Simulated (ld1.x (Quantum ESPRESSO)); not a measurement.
# Pseudopotential generation for Ba: TM, LDA (PZ)

Task: generate the file, and judge it by its errors in other configurations, its logarithmic derivatives, its ghosts and its cutoff.

The numbers are computed with ld1.x (Quantum ESPRESSO) 7.5 (LDA (PZ), scalar-relativistic, spin-unpolarised reference atom).

3 further runs of the same task are left out: 3 that didn't finish.

## 1. Settings

The settings as typed:

```json
{
 "element": "barium (Ba, Z = 56)",
 "type": "norm-conserving Troullier–Martins (Kleinman–Bylander form)",
 "frozen core": "[Kr] 4d10",
 "valence charge": "10",
 "reference configuration": "5s2 5p6 5d0 6s0 6p0 (charge +2)",
 "partial waves": "5s (bound): rc 2.50 bohr; 5d (bound, empty): rc 2.60 bohr; 5p (bound): rc 2.00 bohr",
 "local potential": "the p channel",
 "core correction": "not asked for"
}
```

The outer shells as boxes (Hund's rule for the drawing; the calculation is spin-unpolarised):

```
[Kr] core
4d [↑↓][↑↓][↑↓][↑↓][↑↓]
5s [↑↓]
5p [↑↓][↑↓][↑↓]
5d [  ][  ][  ][  ][  ]
6s [  ]
6p [  ][  ][  ]
```

The nodes and maxima of the atom's own shells, from an earlier all-electron run, set the scale for the radii.

All-electron outer shells of the reference configuration (LDA (PZ), scalar-relativistic, ld1.x):

| shell | level (eV) | outermost node (bohr) | outermost maximum (bohr) |
| --- | --- | --- | --- |
| 4d | -102.25 | 0.32 | 0.70 |
| 5s | -46.22 | 0.80 | 1.47 |
| 5p | -31.07 | 0.86 | 1.67 |
| 5d | -13.03 | 0.99 | 2.31 |
| 6s | -12.36 | 1.92 | 3.53 |
| 4f | -10.64 | – | 0.83 |
| 6p | -8.87 | 2.25 | 4.26 |

## 2. The generation run

Input file Ba.in:

```
 &input
   title='Ba', zed=56., rel=1, dft='PZ', iswitch=3,
   config='[Xe] 5d0 6s0 6p0',
   nld=3, rlderiv=2.85, eminld=-5.0, emaxld=5.0, deld=0.02
 /
 &inputp
   pseudotype=2, tm=.true., lloc=1,
   nlcc=.false.,
   file_pseudopw='Ba.UPF', file_wfcaegen='ae.wfc', file_wfcncgen='nc.wfc', file_beta='beta', file_chi='chi'
 /
3
5S  1  0   2.00   0.00  2.50  2.50  0.0
5D  3  2   0.00   0.00  2.60  2.60  0.0
5P  2  1   6.00   0.00  2.00  2.00  0.0
 &test
   configts(1)='5s2 5p6 5d0 6s0 6p0'
 /
```

On the command line:

```bash
$ ld1.x < Ba.in > Ba.out
```

What the program wrote to Ba.out (without the banner and most projector matrices):

```text
     Program LD1 v.7.5
     --------------------------- All-electron run ----------------------------

     Ba
     scalar relativistic calculation

     atomic number is 56.00
     dft =PZ   lsd =0 sic =0 latt =0  beta=0.20 tr2=1.0E-14
     Exchange-correlation= PZ
                           (   1   1   0   0   0   0   0)
     mesh =1251 r(mesh) =  99.44933 a.u. xmin = -7.00 dx = 0.01250
     1 Ry =  13.60569312 eV, c = 137.03599908

     n l     nl                  e(Ry)          e(Ha)          e(eV)
     1 0     1S 1( 2.00)     -2736.6159     -1368.3080    -37233.5568
     2 0     2S 1( 2.00)      -433.4112      -216.7056     -5896.8592
     2 1     2P 1( 6.00)      -388.9429      -194.4714     -5291.8375
     3 0     3S 1( 2.00)       -92.1851       -46.0926     -1254.2423
     3 1     3P 1( 6.00)       -77.9277       -38.9639     -1060.2607
     4 0     4S 1( 2.00)       -18.8063        -9.4031      -255.8724
     4 1     4P 1( 6.00)       -14.2019        -7.1010      -193.2273
     3 2     3D 1(10.00)       -57.1640       -28.5820      -777.7564
     5 0     5S 1( 2.00)        -3.3973        -1.6986       -46.2225
     5 1     5P 1( 6.00)        -2.2839        -1.1419       -31.0734
     4 2     4D 1(10.00)        -7.5151        -3.7576      -102.2482
     5 2     5D 1( 0.00)        -0.9575        -0.4787       -13.0268
     6 0     6S 1( 0.00)        -0.9085        -0.4542       -12.3605
     6 1     6P 1( 0.00)        -0.6522        -0.3261        -8.8737

     final scf error:  4.5E-15 reached in  22 iterations

     Etot =  -16257.469048 Ry,   -8128.734524 Ha, -221194.134827 eV

     Ekin =   17158.894868 Ry,    8579.447434 Ha,  233458.657901 eV
     Encl =  -39300.995945 Ry,  -19650.497972 Ha, -534717.290255 eV
     Eh   =    6266.393107 Ry,    3133.196554 Ha,   85258.621607 eV
     Exc  =    -381.761078 Ry,    -190.880539 Ha,   -5194.124080 eV

     normalization and overlap integrals

     s(1S/1S) =  1.000000  <r> =   0.0256  <r2> =    0.0009  r(max) =   0.0164
     s(2S/2S) =  1.000000  <r> =   0.1098  <r2> =    0.0142  r(max) =   0.0930
     s(2P/2P) =  1.000000  <r> =   0.0962  <r2> =    0.0113  r(max) =   0.0742
     s(3S/3S) =  1.000000  <r> =   0.2924  <r2> =    0.0977  r(max) =   0.2657
     s(3P/3P) =  1.000000  <r> =   0.2903  <r2> =    0.0977  r(max) =   0.2624
     s(4S/4S) =  1.000000  <r> =   0.6742  <r2> =    0.5131  r(max) =   0.6217
     s(4P/4P) =  1.000000  <r> =   0.7159  <r2> =    0.5832  r(max) =   0.6535
     s(3D/3D) =  1.000000  <r> =   0.2667  <r2> =    0.0840  r(max) =   0.2148
     s(5S/5S) =  1.000000  <r> =   1.6284  <r2> =    2.9794  r(max) =   1.4728
     s(5P/5P) =  1.000000  <r> =   1.8928  <r2> =    4.0511  r(max) =   1.6689
     s(4D/4D) =  1.000000  <r> =   0.8008  <r2> =    0.7453  r(max) =   0.6957
     s(5D/5D) =  1.000000  <r> =   2.7788  <r2> =    8.8731  r(max) =   2.3098
     s(6S/6S) =  1.000000  <r> =   3.8604  <r2> =   16.6359  r(max) =   3.5330
     s(6P/6P) =  1.000000  <r> =   4.6626  <r2> =   24.3692  r(max) =   4.2616

     ------------------------ End of All-electron run ------------------------

     --------------------- Generating NC pseudopotential ---------------------

      Generating local pot.: lloc=1, matching radius rcloc =   2.0000

      Wfc   5S  rcut= 2.521  Using Troullier-Martins method

      Wfc   5D  rcut= 2.585  Using Troullier-Martins method

     ------------------- End of pseudopotential generation -------------------

     [... the all-electron block is printed once more ...]


     Computing logarithmic derivative in   2.83890

       Warning: n=3, l=1 expected 1 nodes, found 0
       Setting wfc to zero for this iteration
       (This warning will only be printed once per wavefunction)

     Computing logarithmic derivative in   2.83890
     Computing the partial wave expansion
     R is outside the sphere for l=    0 j= 0.00
       no projector for channel:   1
     R is outside the sphere for l=    2 j= 0.00

     ---------------------- Testing the pseudopotential ----------------------

     Ba
     scalar relativistic calculation

     atomic number is 56.00   valence charge is 10.00
     dft =PZ   lsd =0 sic =0 latt =0  beta=0.20 tr2=1.0E-14
     mesh =1251 r(mesh) =  99.44933 xmin = -7.00 dx = 0.01250

     n l     nl             e AE (Ry)        e PS (Ry)    De AE-PS (Ry)
     1 0     5S   1( 2.00)       -3.39729       -3.39729       -0.00000
     2 1     5P   1( 6.00)       -2.28386       -2.28386        0.00001
     3 2     5D   1( 0.00)       -0.95745       -0.95745       -0.00000
     2 0     6S   1( 0.00)       -0.90848       -0.94966        0.04119  !
     3 1     6P   1( 0.00)       -0.65221       -0.65221        0.00000

     eps = 2.6E-15  iter = 13

     Etot =  -16257.469048 Ry,   -8128.734524 Ha, -221194.134827 eV
     Etotps =   -50.053342 Ry,     -25.026671 Ha,    -681.010416 eV

     Ekin =      11.274088 Ry,       5.637044 Ha,     153.391780 eV
     Encl =     -86.140880 Ry,     -43.070440 Ha,   -1172.006382 eV
     Ehrt =      31.494905 Ry,      15.747453 Ha,     428.510014 eV
     Ecxc =      -6.324139 Ry,      -3.162070 Ha,     -86.044300 eV
     Epseu=      -0.357316 Ry,      -0.178658 Ha,      -4.861529 eV

     ---------------------- End of pseudopotential test ----------------------
```

Run time: 1.7 s. Hardware: 1 thread, shared host. This counts the later configuration tests of the new file too.

All-electron and pseudo partial waves u(r) = r·R(r), from the program's wave files:

```
r (bohr)    5s AE   5s PS
   0.130   0.0303  0.0886
   0.260   0.2715  0.1772
   0.390  -0.2370  0.2658
   0.520  -0.4980  0.3544
   0.650  -0.3705  0.4426
   0.780  -0.0487  0.5294
   0.910   0.2969  0.6130
   1.040   0.5805  0.6905
   1.170   0.7754  0.7575
   1.300   0.8858  0.8090
   1.430   0.9270  0.8396
   1.560   0.9176  0.8458
   1.690   0.8740  0.8264
   1.820   0.8093  0.7834
   1.950   0.7336  0.7224
   2.080   0.6541  0.6505
   2.210   0.5755  0.5748
   2.340   0.5009  0.5008
   2.470   0.4321  0.4321
   2.600   0.3699  0.3699
   2.730   0.3146  0.3146
   2.860   0.2661  0.2661
   2.990   0.2240  0.2240
   3.120   0.1876  0.1876
   3.250   0.1567  0.1567
   3.380   0.1303  0.1303
```

(Part 1 of 2 ends here.)
